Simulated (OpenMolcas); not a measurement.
**A workflow on C8H16O2 (isobutyl isobutyrate)**

Wanted: the energy (HF/ANO-RCC-MB), then the energy (CASSCF(2,2)/ANO-RCC-VDZ), then the energy (CASPT2(2,2)/ANO-RCC-VDZ) of C8H16O2 (isobutyl isobutyrate). 

The results are computed with OpenMolcas 26.06.

### 1 The molecule

C8H16O2: 26 atoms, total charge 0, spin state singlet. As SMILES, `CC(C)COC(=O)C(C)C`. Geometry: relaxed at GFN2-xTB. This is one conformer, not always the lowest.

Some bond lengths: C1–C2 1.526 Å, C2–C3 1.526 Å, C2–C4 1.527 Å, C4–O5 1.427 Å, O5–C6 1.333 Å, C6–O7 1.204 Å, C6–C8 1.519 Å, C8–C9 1.528 Å, C8–C10 1.529 Å, C1–H11 1.087 Å, C1–H12 1.088 Å, C1–H13 1.087 Å, C2–H14 1.095 Å, C3–H15 1.088 Å, C3–H16 1.087 Å, C3–H17 1.087 Å. Some angles: C1–C2–C3 111.0°, C1–C2–C4 110.3°, C3–C2–C4 109.8°, C2–C4–O5 109.0°, C4–O5–C6 116.4°, O5–C6–O7 123.5°, O5–C6–C8 111.8°, O7–C6–C8 124.6°, C6–C8–C9 109.9°, C6–C8–C10 109.6°.

### 2 A single-point energy at HF/ANO-RCC-MB (DKH2) (run 1)

Contents of step1.inp:

```
&GATEWAY
  COORD
  26
  bohr
  C     -1.57493555    -3.15123170    -3.26340584
  C     -0.18744193    -0.72198876    -3.96623278
  C     -0.88696185     0.13143045    -6.63008521
  C     -0.80698864     1.36931445    -2.07813182
  O      0.14560340     0.67421649     0.34597106
  C     -0.28574549     2.29630070     2.22505803
  O     -1.39886976     4.26293868     1.95790744
  C      0.78470877     1.35336516     4.71539580
  C      3.64475257     1.01735296     4.49429785
  C     -0.50141993    -1.12792083     5.44798593
  H     -1.09498291    -3.71491810    -1.34788495
  H     -3.60894226    -2.87132546    -3.37455953
  H     -1.05410813    -4.67077937    -4.54450787
  H      1.85036313    -1.06960388    -3.87539364
  H     -2.89772494     0.54308839    -6.74445144
  H      0.15299223     1.82415263    -7.15440862
  H     -0.44875326    -1.34788495    -7.98619047
  H      0.05550126     3.16570700    -2.64259301
  H     -2.85257938     1.66275112    -1.93713935
  H      0.36142902     2.79807968     6.13287937
  H      4.54609524     2.79433802     3.98943862
  H      4.08384933    -0.37883340     3.05238012
  H      4.41628995     0.38047746     6.28982112
  H     -2.53599356    -0.87407392     5.59334366
  H      0.20811554    -1.77600241     7.26478752
  H     -0.11425284    -2.56896928     4.03569911
  BASIS=ANO-RCC-MB
  GROUP=NoSym

&SEWARD

&SCF
  PRORBITALS=0
```

Command:

```console
$ export MOLCAS_MEM=1860
$ pymolcas step1.inp > step1.log
```

Output:

```text
--- Start Module: gateway ---
[...]
--- Stop Module: gateway /rc=_RC_ALL_IS_WELL_ ---
--- Start Module: seward ---
[...]
      Basis functions           66
--- Stop Module: seward /rc=_RC_ALL_IS_WELL_ ---
[...]
--- Start Module: scf ---
[...]
       Convergence after  11 Iterations
[...]
::    Total SCF energy                               -461.7045790167
[...]
      Total spin, S                                     0.0000000000
[...]
      Total electronic charge=   80.000000
      Total            charge=   -0.000000
[...]
      Dipole Moment (debye):
      Origin of the operator (angstrom)=   -0.0615    0.3188    0.1649
                   X=  8.3143E-01               Y= -1.7562E+00               Z= -4.9322E-01           Total=  2.0047E+00
      Quadrupole Moment (debye*angstrom):
[...]
--- Stop Module: scf /rc=_RC_ALL_IS_WELL_ ---
[...]
```

It took 27 s on 1 thread of Arm Neoverse V1, shared host; peak memory 0.42 GiB.

### 3 The energy at CASSCF(2,2)/ANO-RCC-VDZ (DKH2, RICD fitting) (run 2)

Contents of step2.inp:

```
&GATEWAY
  Coord
  26
  bohr
  C     -1.57493555    -3.15123170    -3.26340584
  C     -0.18744193    -0.72198876    -3.96623278
  C     -0.88696185     0.13143045    -6.63008521
  C     -0.80698864     1.36931445    -2.07813182
  O      0.14560340     0.67421649     0.34597106
  C     -0.28574549     2.29630070     2.22505803
  O     -1.39886976     4.26293868     1.95790744
  C      0.78470877     1.35336516     4.71539580
  C      3.64475257     1.01735296     4.49429785
  C     -0.50141993    -1.12792083     5.44798593
  H     -1.09498291    -3.71491810    -1.34788495
  H     -3.60894226    -2.87132546    -3.37455953
  H     -1.05410813    -4.67077937    -4.54450787
  H      1.85036313    -1.06960388    -3.87539364
  H     -2.89772494     0.54308839    -6.74445144
  H      0.15299223     1.82415263    -7.15440862
  H     -0.44875326    -1.34788495    -7.98619047
  H      0.05550126     3.16570700    -2.64259301
  H     -2.85257938     1.66275112    -1.93713935
  H      0.36142902     2.79807968     6.13287937
  H      4.54609524     2.79433802     3.98943862
  H      4.08384933    -0.37883340     3.05238012
  H      4.41628995     0.38047746     6.28982112
  H     -2.53599356    -0.87407392     5.59334366
  H      0.20811554    -1.77600241     7.26478752
  H     -0.11425284    -2.56896928     4.03569911
  Basis
  ANO-RCC-MB
  Group
  NoSym

&SEWARD

&RASSCF
  FileOrb
  $CurrDir/step1.ScfOrb
  Spin
  1
  Nactel
  2 0 0
  Inactive
  39
  Ras2
  2
  OrbListing
  Nothing
>>> COPY $Project.RunFile RUNFIL1
>>> COPY $Project.RasOrb INPORB

&GATEWAY
  Coord
  26
  bohr
  C     -1.57493555    -3.15123170    -3.26340584
  C     -0.18744193    -0.72198876    -3.96623278
  C     -0.88696185     0.13143045    -6.63008521
  C     -0.80698864     1.36931445    -2.07813182
  O      0.14560340     0.67421649     0.34597106
  C     -0.28574549     2.29630070     2.22505803
  O     -1.39886976     4.26293868     1.95790744
  C      0.78470877     1.35336516     4.71539580
  C      3.64475257     1.01735296     4.49429785
  C     -0.50141993    -1.12792083     5.44798593
  H     -1.09498291    -3.71491810    -1.34788495
  H     -3.60894226    -2.87132546    -3.37455953
  H     -1.05410813    -4.67077937    -4.54450787
  H      1.85036313    -1.06960388    -3.87539364
  H     -2.89772494     0.54308839    -6.74445144
  H      0.15299223     1.82415263    -7.15440862
  H     -0.44875326    -1.34788495    -7.98619047
  H      0.05550126     3.16570700    -2.64259301
  H     -2.85257938     1.66275112    -1.93713935
  H      0.36142902     2.79807968     6.13287937
  H      4.54609524     2.79433802     3.98943862
  H      4.08384933    -0.37883340     3.05238012
  H      4.41628995     0.38047746     6.28982112
  H     -2.53599356    -0.87407392     5.59334366
  H      0.20811554    -1.77600241     7.26478752
  H     -0.11425284    -2.56896928     4.03569911
  Basis
  ANO-RCC-VDZ
  Group
  NoSym
  RICD

&SEWARD
>>> COPY $Project.RunFile RUNFIL2

&EXPBAS

&RASSCF
  FileOrb
  $Project.ExpOrb
  Spin
  1
  Nactel
  2 0 0
  Inactive
  39
  Ras2
  2
  OrbListing
  Nothing
```

Command:

```console
$ export MOLCAS_MEM=1860
$ pymolcas step2.inp > step2.log
```

Output:

```text
--- Start Module: gateway ---
[...]
--- Stop Module: gateway /rc=_RC_ALL_IS_WELL_ ---
[...]
      Basis functions           66
[...]
      Number of active orbitals                  2
[...]
      Spin quantum number                      0.0
[...]
      Active orbitals                            2
[...]
      Number of CSFs                             3
[...]
      Number of root(s) required                 1
[...]
      Convergence after 17 iterations
[...]
      printout of CI-coefficients larger than  0.05 for root  1
      energy=    -461.738429
      conf/sym  11     Coeff  Weight
             1  20   0.97848 0.95742
             3  02  -0.20634 0.04258
      Natural orbitals and occupation numbers for root  1
      sym 1:   1.914848   0.085152
      ************************************************************************************************************************
      *                                                    Final results                                                     *
[...]
::    RASSCF root number  1 Total energy:   -461.73842904
[...]
      Basis functions          122
[...]
--- Start Module: expbas ---
[...]
--- Stop Module: expbas /rc=_RC_ALL_IS_WELL_ ---
--- Start Module: rasscf ---
[...]
      Convergence after 16 iterations
[...]
      Natural orbitals and occupation numbers for root  1
      sym 1:   1.934008   0.065992
      ************************************************************************************************************************
      *                                                    Final results                                                     *
[...]
::    RASSCF root number  1 Total energy:   -462.16145663
[...]
      Total electronic charge=   80.000000
      Total            charge=   -0.000000
[...]
      Dipole Moment (debye):
      Origin of the operator (angstrom)=   -0.0615    0.3188    0.1649
                   X=  8.2044E-01               Y= -1.7936E+00               Z= -5.5328E-01           Total=  2.0485E+00
      Quadrupole Moment (debye*angstrom):
[...]
--- Stop Module: rasscf /rc=_RC_ALL_IS_WELL_ ---
[...]
```

Run time: 42 s. Hardware: 1 thread of Arm Neoverse V1, shared host; peak memory 0.42 GiB.

### 4 A single-point energy at CASPT2(2,2)/ANO-RCC-VDZ (DKH2, RICD fitting, ipea shift 0.25 Eh, pt2 variant SS) (run 3)

Contents of step3.input:

```
&GATEWAY
 Coord
 26
 bohr
 C     -1.57493555    -3.15123170    -3.26340584
 C     -0.18744193    -0.72198876    -3.96623278
 C     -0.88696185     0.13143045    -6.63008521
 C     -0.80698864     1.36931445    -2.07813182
 O      0.14560340     0.67421649     0.34597106
 C     -0.28574549     2.29630070     2.22505803
 O     -1.39886976     4.26293868     1.95790744
 C      0.78470877     1.35336516     4.71539580
 C      3.64475257     1.01735296     4.49429785
 C     -0.50141993    -1.12792083     5.44798593
 H     -1.09498291    -3.71491810    -1.34788495
 H     -3.60894226    -2.87132546    -3.37455953
 H     -1.05410813    -4.67077937    -4.54450787
 H      1.85036313    -1.06960388    -3.87539364
 H     -2.89772494     0.54308839    -6.74445144
 H      0.15299223     1.82415263    -7.15440862
 H     -0.44875326    -1.34788495    -7.98619047
 H      0.05550126     3.16570700    -2.64259301
 H     -2.85257938     1.66275112    -1.93713935
 H      0.36142902     2.79807968     6.13287937
 H      4.54609524     2.79433802     3.98943862
 H      4.08384933    -0.37883340     3.05238012
 H      4.41628995     0.38047746     6.28982112
 H     -2.53599356    -0.87407392     5.59334366
 H      0.20811554    -1.77600241     7.26478752
 H     -0.11425284    -2.56896928     4.03569911
 Basis = ANO-RCC-VDZ
 Group = NoSym
 RICD

&SEWARD

&RASSCF
 FileOrb = $CurrDir/step2.RasOrb
 Spin = 1
 Nactel = 2 0 0
 Inactive = 39
 Ras2 = 2
 OrbListing = Nothing

&CASPT2
 Imaginary = 0.2
```

Command:

```console
$ export MOLCAS_MEM=1860
$ pymolcas step3.input > step3.log
```

Output:

```text
--- Start Module: gateway ---
[...]
--- Stop Module: gateway /rc=_RC_ALL_IS_WELL_ ---
[...]
      Basis functions          122
[...]
--- Start Module: rasscf ---
[...]
      Number of active orbitals                  2
[...]
      Spin quantum number                      0.0
[...]
      Active orbitals                            2
[...]
      Number of CSFs                             3
[...]
      Number of root(s) required                 1
[...]
      Convergence after  4 iterations
[...]
      printout of CI-coefficients larger than  0.05 for root  1
      energy=    -462.161457
      conf/sym  11     Coeff  Weight
             1  20   0.98337 0.96701
             3  02  -0.18164 0.03299
      Natural orbitals and occupation numbers for root  1
      sym 1:   1.934014   0.065986
      ************************************************************************************************************************
      *                                                    Final results                                                     *
[...]
::    RASSCF root number  1 Total energy:   -462.16145663
[...]
      Total electronic charge=   80.000000
      Total            charge=   -0.000000
[...]
      Dipole Moment (debye):
      Origin of the operator (angstrom)=   -0.0615    0.3188    0.1649
                   X=  8.2043E-01               Y= -1.7936E+00               Z= -5.5332E-01           Total=  2.0485E+00
      Quadrupole Moment (debye*angstrom):
[...]
--- Stop Module: rasscf /rc=_RC_ALL_IS_WELL_ ---
[...]
--- Start Module: caspt2 ---
[...]
      E2 (Variational):          -0.9316820502
      Total energy:            -463.0931386790
[...]
      Reference weight:           0.74939
[...]
::    CASPT2 Root  1     Total energy:   -463.09313868
[...]
--- Stop Module: caspt2 /rc=_RC_ALL_IS_WELL_ ---
[...]
```

Run time: 13 s. Hardware: 1 thread of Arm Neoverse V1, shared host; peak memory 0.095 GiB.

### 5 Summary of results

| quantity | value |
| --- | --- |
| run 1, HF/ANO-RCC-MB: total energy | -461.70458 Eh |
| run 1, HF/ANO-RCC-MB: dipole moment | 2.00 D |
| run 1, HF/ANO-RCC-MB: HOMO energy | -12.74 eV |
| run 1, HF/ANO-RCC-MB: LUMO energy | 4.53 eV |
| run 1, HF/ANO-RCC-MB: HOMO–LUMO gap | 17.27 eV |
| run 2, CASSCF(2,2)/ANO-RCC-VDZ: total energy | -462.16146 Eh |
| run 2, CASSCF(2,2)/ANO-RCC-VDZ: dipole moment (CASSCF density) | 2.05 D |
| run 3, CASPT2(2,2)/ANO-RCC-VDZ: total energy | -463.09314 Eh |
| run 3, CASPT2(2,2)/ANO-RCC-VDZ: dipole moment (CASSCF density) | 2.05 D |

What this shows: Mulliken charges (run 1, HF/ANO-RCC-MB) run from -0.47 on C3 to +0.52 on C6. Mulliken charges (run 2, CASSCF(2,2)/ANO-RCC-VDZ) run from -0.56 on O5 to +0.61 on C6; they depend strongly on the basis. Mulliken charges (run 3, CASPT2(2,2)/ANO-RCC-VDZ) of the CASSCF density run from -0.56 on O5 to +0.61 on C6.
